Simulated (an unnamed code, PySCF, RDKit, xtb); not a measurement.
# AlBr2F: ranking a sample of isomers, part 2 of 2

A sample of isomers of AlBr2F is drawn. Aim: find which of them has the lowest free energy at 298.15 K, then its properties. The sample is small against all isomers, and the most stable one of this formula need not be in it. One structure proposed beforehand is put among the starts (marked given), to see whether the search confirms or beats it.

xtb, the unnamed code and PySCF; isolated molecules. Earlier steps stand in the parts before.

## Step 14: Frequencies after a tight-binding relaxation (GFN2-xTB)

The input, start.xyz:

```xyz
4
c187a
Al     0.013611     0.027356     0.112272
Br     1.422978    -1.601547    -0.438065
Br    -1.391167     0.921913    -1.360381
F      0.010076     0.591878     1.665876
```

On the command line:

```console
xtb start.xyz --gfn 2 --ohess tight
```

Standard output, cut to the lines that bear on the results:

```text
* xtb version 6.7.1
[...]
          :  # basis functions                  34          :
[...]
          :  # electrons                        24          :
[...]
          :  Hamiltonian                  GFN2-xTB          :
[...]
          :  net charge                          0          :
          :  unpaired electrons                  0          :
[...]
   *** convergence criteria satisfied after 16 iterations ***
[...]
   *** GEOMETRY OPTIMIZATION CONVERGED AFTER 8 ITERATIONS ***
[...]
   *** convergence criteria satisfied after 3 iterations ***
[...]
         ::                     SUMMARY                     ::
         :::::::::::::::::::::::::::::::::::::::::::::::::::::
         :: total energy             -14.186528902203 Eh    ::
         :: gradient norm              0.000136095250 Eh/a0 ::
         :: HOMO-LUMO gap              4.307786787183 eV    ::
         ::.................................................::
         :: SCC energy               -14.227113710148 Eh    ::
         :: -> isotropic ES            0.054570169795 Eh    ::
         :: -> anisotropic ES          0.001841623350 Eh    ::
         :: -> anisotropic XC         -0.014508225882 Eh    ::
         :: -> dispersion             -0.002915861044 Eh    ::
         :: repulsion energy           0.040584807945 Eh    ::
         :: add. restraining           0.000000000000 Eh    ::
         :: total charge              -0.000000000000 e     ::
         :::::::::::::::::::::::::::::::::::::::::::::::::::::
[...]
        12        2.0000           -0.4605718             -12.5328 (HOMO)
        13                         -0.3022634              -8.2250 (LUMO)
[...]
     #   Z          covCN         q      C6AA      α(0)
     1  13          2.258     0.487   113.505    23.349
     2  35          0.794    -0.121   187.962    22.104
     3  35          0.794    -0.121   187.962    22.104
     4   9          0.672    -0.246    11.738     4.044
[...]
molecular dipole:
                 x           y           z       tot (Debye)
 q only:        0.001      -0.095      -0.261
   full:       -0.001       0.171       0.470       1.271
molecular quadrupole (traceless):
[...]
          | TOTAL ENERGY              -14.186528902205 Eh   |
          | TOTAL ENTHALPY            -14.175272408862 Eh   |
          | TOTAL FREE ENERGY         -14.213595907643 Eh   |
          | GRADIENT NORM               0.000136089444 Eh/α |
[...]
```

## Step 15: Electronic excitations (TD-PBE0/def2-SVPD)

An in-house driver calls PySCF's response routines at TD-PBE0/def2-SVPD; it has no typed input.

Standard output:

```text
coarse grid: 26320 points
cycle   1  E = -5489.1618872875  dE = -1.864e+00  |g| = 5.821e-01  |ddm| = 2.446e+00
cycle   2  E = -5489.0489959306  dE =  1.129e-01  |g| = 1.013e+00  |ddm| = 1.289e+00
cycle   3  E = -5489.2278259072  dE = -1.788e-01  |g| = 6.177e-02  |ddm| = 7.366e-01
cycle   4  E = -5489.2285497317  dE = -7.238e-04  |g| = 3.081e-02  |ddm| = 1.193e-01
cycle   5  E = -5489.2288271379  dE = -2.774e-04  |g| = 4.952e-03  |ddm| = 4.039e-02
cycle   6  E = -5489.2288305993  dE = -3.461e-06  |g| = 4.604e-04  |ddm| = 4.511e-03
final grid: 49648 points
cycle   7  E = -5489.2288633737  dE = -1.740e-08  |g| = 7.086e-04  |ddm| = 1.250e-03
cycle   8  E = -5489.2288632726  dE =  1.011e-07  |g| = 1.064e-03  |ddm| = 1.205e-03
cycle   9  E = -5489.2288634593  dE = -1.867e-07  |g| = 6.761e-05  |ddm| = 6.886e-04
cycle  10  E = -5489.2288634603  dE = -9.777e-10  |g| = 6.212e-06  |ddm| = 6.503e-05
converged SCF energy = -5489.2288634603

Static polarisability (au): isotropic 64.217, principal 52.771 59.254 80.627

Singlet excitations
state   eV       nm        f      main configurations
  1   5.9530    208.3   0.01587   H->L 0.99
  2   6.1583    201.3   0.00000   H-1->L 0.99
  3   6.3428    195.5   0.00000   H->L+1 0.99
  4   6.4875    191.1   0.03666   H-2->L 0.98
  5   6.6030    187.8   0.07092   H-3->L 0.98
  6   6.8515    181.0   0.00134   H-2->L+1 0.99
  7   6.8669    180.6   0.04218   H-1->L+1 0.89, H-4->L 0.09
  8   7.2844    170.2   0.02184   H-3->L+1 0.93

Triplet excitations (Tamm-Dancoff, eV): 5.6701 5.8862 6.1564
```

The roots found:

| excited state | energy (eV) | strength |
| --- | --- | --- |
| 1 | 5.953 | 0.0159 |
| 2 | 6.158 | 0.0000 |
| 3 | 6.343 | 0.0000 |
| 4 | 6.487 | 0.0367 |
| 5 | 6.603 | 0.0709 |
| 6 | 6.851 | 0.0013 |
| 7 | 6.867 | 0.0422 |
| 8 | 7.284 | 0.0218 |

## Step 16: NMR shieldings (GIAO PBE0/pcSseg-1)

An in-house driver calls PySCF's response routines at GIAO PBE0/pcSseg-1; it has no typed input.

Standard output:

```text
coarse grid: 26320 points
cycle   1  E = -5489.3426391177  dE = -2.122e+00  |g| = 1.124e+00  |ddm| = 2.248e+00
cycle   2  E = -5489.2303713859  dE =  1.123e-01  |g| = 1.168e+00  |ddm| = 1.101e+00
cycle   3  E = -5489.4081455000  dE = -1.778e-01  |g| = 3.769e-01  |ddm| = 8.469e-01
cycle   4  E = -5489.4278959128  dE = -1.975e-02  |g| = 4.198e-02  |ddm| = 1.831e-01
cycle   5  E = -5489.4280803205  dE = -1.844e-04  |g| = 1.077e-02  |ddm| = 3.932e-02
cycle   6  E = -5489.4281136794  dE = -3.336e-05  |g| = 3.801e-03  |ddm| = 1.511e-02
cycle   7  E = -5489.4281168160  dE = -3.137e-06  |g| = 8.675e-04  |ddm| = 4.382e-03
final grid: 49648 points
cycle   8  E = -5489.4281508799  dE = -1.322e-08  |g| = 1.159e-03  |ddm| = 1.711e-03
cycle   9  E = -5489.4281507519  dE =  1.280e-07  |g| = 1.508e-03  |ddm| = 1.741e-03
cycle  10  E = -5489.4281510434  dE = -2.915e-07  |g| = 1.608e-04  |ddm| = 9.254e-04
cycle  11  E = -5489.4281510467  dE = -3.352e-09  |g| = 1.194e-05  |ddm| = 1.024e-04
cycle  12  E = -5489.4281510468  dE = -5.457e-11  |g| = 3.874e-06  |ddm| = 1.457e-05
converged SCF energy = -5489.4281510468

GIAO shielding tensors (ppm)
atom      isotropic    diamagn.    paramagn.     s11        s22        s33       span
  0 Al     425.799     792.894    -367.095    362.133    412.609    502.655    140.521
  1 Br    2674.379    3124.126    -449.748   2485.376   2529.932   3007.827    522.451
  2 Br    2674.363    3124.139    -449.776   2485.395   2529.932   3007.762    522.367
  3 F      301.451     468.171    -166.720    226.588    276.575    401.189    174.602
```

Isotropic shieldings, averaged over atoms that the bond graph makes equivalent (absolute, not shifts; non-relativistic, which misses 10 ppm and more beside bromine and heavier atoms):

| atoms | shielding (ppm) |
| --- | --- |
| Al1 | 425.8 |
| Br2, Br3 | 2674.4 |
| F4 | 301.5 |

## Step 17: The cation at the same geometry (PBE0/def2-TZVPD)

The input, input.yaml:

```yaml
crystal:
  periodic: [false, false, false]
  atoms:
    - symbol: Al
      position_ang: [0.013611, 0.027356, 0.112272]
    - symbol: Br
      position_ang: [1.422978, -1.601547, -0.438065]
    - symbol: Br
      position_ang: [-1.391167, 0.921913, -1.360381]
    - symbol: F
      position_ang: [0.010076, 0.591878, 1.665876]
basis:
  gaussian:
    orbitals: def2-TZVPD
total_charge: 1
magnetization:
  spin_polarized: true
  initial_magnetization: 1
hamiltonian:
  xc: pbe0
```

On the command line:

```console
dft run input.yaml --threads 2 --pin off --max-ram 5220MiB --events-out events.jsonl --progress --plain --runs-dir runs
```

Standard output:

```text
Warning: RAYON_NUM_THREADS=2 ignored (pool sized by the plan → 2); use --threads N
Functional definition: PBE0
  name "PBE0"
  parameter a = 0.25
  parameter kappa = 0.804
  parameter beta = 0.06672455060314922
  exchange = (1 - a)*pbe_x(kappa = kappa, mu = beta*pi^2/3) + a*exact_x
  correlation = pbe_c(beta = beta)
1435 factors; their error is unknown
mean field evaluation 1: about -149373.3395 eV, gradient 4.9e1 eV
mean field evaluation 2: about -149305.7479 eV, gradient 1.4e2 eV
mean field evaluation 4: about -149380.1390 eV, gradient 6.3e0 eV
mean field evaluation 8: about -149380.2343 eV, gradient 2.0e-1 eV
mean field evaluation 16: about -149380.8794 eV, gradient 1.3e-3 eV
mean field evaluation 32: about -149380.8794 eV, gradient 3.1e-5 eV
mean field -149380.87940833 eV, -5489.6460642594 hartree, gradient 1.3e-5 eV, S^2 0.756525; 4 other end points of the search recorded, 0 dependent functions left out
reference -149380.87944322 eV, -5489.6460655414 hartree; 46, 45 occupied and 151, 152 virtual orbitals, 1435 factors
Total energy: -149380.87944322 eV, -5489.6460655414 hartree
```

It took 44 s on 2 threads of Arm Neoverse V1, shared host; peak memory 1.4 GiB.

Difference from the parent: 11.02 eV.

## Step 18: The anion at the same geometry (PBE0/def2-TZVPD)

The input, input.yaml:

```yaml
basis:
  gaussian: {orbitals: def2-TZVPD}
crystal:
  periodic: [false, false, false]
  atoms:
    - {symbol: Al, position_ang: [0.013611, 0.027356, 0.112272]}
    - {symbol: Br, position_ang: [1.422978, -1.601547, -0.438065]}
    - {symbol: Br, position_ang: [-1.391167, 0.921913, -1.360381]}
    - {symbol: F, position_ang: [0.010076, 0.591878, 1.665876]}
scf: {lower_state_search: "off"}
hamiltonian: {xc: {name: PBE0}}
total_charge: -1
magnetization: {spin_polarized: true, initial_magnetization: 1}
```

On the command line:

```console
dft run input.yaml --threads 2 --pin off --max-ram 5220MiB --events-out events.jsonl --progress --plain --runs-dir runs
```

Standard output, cut to the lines that bear on the results:

```text
Warning: RAYON_NUM_THREADS=2 ignored (pool sized by the plan → 2); use --threads N
Functional definition: PBE0
  name "PBE0"
[...]
1435 factors; their error is unknown
[...]
mean field -149392.22401880 eV, -5490.0629710046 hartree, gradient 9.5e-6 eV, S^2 0.752778; 0 other end points of the search recorded, 0 dependent functions left out
reference -149392.22405105 eV, -5490.0629721896 hartree; 47, 46 occupied and 150, 151 virtual orbitals, 1435 factors
Total energy: -149392.22405105 eV, -5490.0629721896 hartree
Checks for a lower state left out: stability, starts, cluster_reference, orbital_swaps, neighbouring_geometries, increment
```

Run time: 9.3 s. Hardware: 2 threads of Arm Neoverse V1, shared host; peak memory 0.79 GiB.

Parent less the species with the added electron: 0.32 eV.

## Step 19: The triplet at the same geometry (PBE0/def2-TZVPD)

The input, input.yaml:

```yaml
crystal:
  periodic: [false, false, false]
  atoms:
    - {symbol: Al, position_ang: [0.013611, 0.027356, 0.112272]}
    - {symbol: Br, position_ang: [1.422978, -1.601547, -0.438065]}
    - {symbol: Br, position_ang: [-1.391167, 0.921913, -1.360381]}
    - {symbol: F, position_ang: [0.010076, 0.591878, 1.665876]}
basis:
  gaussian:
    orbitals: def2-TZVPD
magnetization:
  spin_polarized: true
  initial_magnetization: 2
hamiltonian:
  xc: pbe0
```

On the command line:

```console
dft run input.yaml --threads 2 --pin off --max-ram 5220MiB --events-out events.jsonl --progress --plain --runs-dir runs
```

Standard output:

```text
Warning: RAYON_NUM_THREADS=2 ignored (pool sized by the plan → 2); use --threads N
Functional definition: PBE0
  name "PBE0"
  parameter a = 0.25
  parameter kappa = 0.804
  parameter beta = 0.06672455060314922
  exchange = (1 - a)*pbe_x(kappa = kappa, mu = beta*pi^2/3) + a*exact_x
  correlation = pbe_c(beta = beta)
1435 factors; their error is unknown
mean field evaluation 1: about -149382.7158 eV, gradient 2.9e1 eV
mean field evaluation 2: about -149354.7164 eV, gradient 8.7e1 eV
mean field evaluation 4: about -149385.5000 eV, gradient 2.8e0 eV
mean field evaluation 8: about -149385.5302 eV, gradient 1.1e-1 eV
mean field evaluation 16: about -149386.1769 eV, gradient 1.7e-3 eV
mean field evaluation 32: about -149386.1769 eV, gradient 3.8e-5 eV
mean field -149386.17685414 eV, -5489.8407418020 hartree, gradient 1.2e-5 eV, S^2 2.007066; 6 other end points of the search recorded, 0 dependent functions left out
reference -149386.17690364 eV, -5489.8407436212 hartree; 47, 45 occupied and 150, 152 virtual orbitals, 1435 factors
Total energy: -149386.17690364 eV, -5489.8407436212 hartree
```

Wall time 55 s (2 threads of Arm Neoverse V1, shared host); peak memory 1.4 GiB.

It lies 5.73 eV above the singlet.

## Step 20: Summary of results

This closing draws on all 2 parts.

| quantity | value |
| --- | --- |
| lowest structure found | [F][Al]([Br])[Br], singlet, C2v |
| next finalist | [F][Al]([Br])[Br], triplet, 85.0 kcal/mol higher in G |
| share at equilibrium, among the finalists | 100.0 % |
| funnel | 2 starts, 1 minima at GFN2-xTB, 2 screening runs, 2 relaxed, 2 ranked |
| harmonic wavenumbers, lowest and highest (PBE0-D4/def2-SVP) | 104 and 898 cm⁻¹ |
| rotational constants, same geometry | 0.1196, 0.02787, 0.02261 cm⁻¹ |
| dipole moment (PBE0/def2-TZVPD) | 0.77 D |
| HOMO energy (PBE0/def2-TZVPD) | -8.95 eV |
| LUMO energy (PBE0/def2-TZVPD) | -1.69 eV |
| HOMO–LUMO gap (PBE0/def2-TZVPD) | 7.26 eV |
| lowest excitation (TD-PBE0/def2-SVPD) | 5.95 eV (f = 0.016) |
| strongest of the states computed, same level | 6.60 eV (f = 0.071) |
| lowest triplet excitation, same level, Tamm-Dancoff | 5.67 eV |
| vertical ionisation energy | 11.02 eV |
| vertical electron affinity | 0.32 eV |
| vertical triplet less singlet | +5.73 eV |

In words: The search ends on `[F][Al]([Br])[Br]`. The structure proposed beforehand is the winner. Lowest found is not proven lowest: the search is finite, and each finalist counts with one conformer. Only 1 drawn pattern was tried, so whole families of isomers are missing, and the result ranks this sample alone. The lowest isomer need not be the one that is made and kept in a bottle, which depends on barriers.
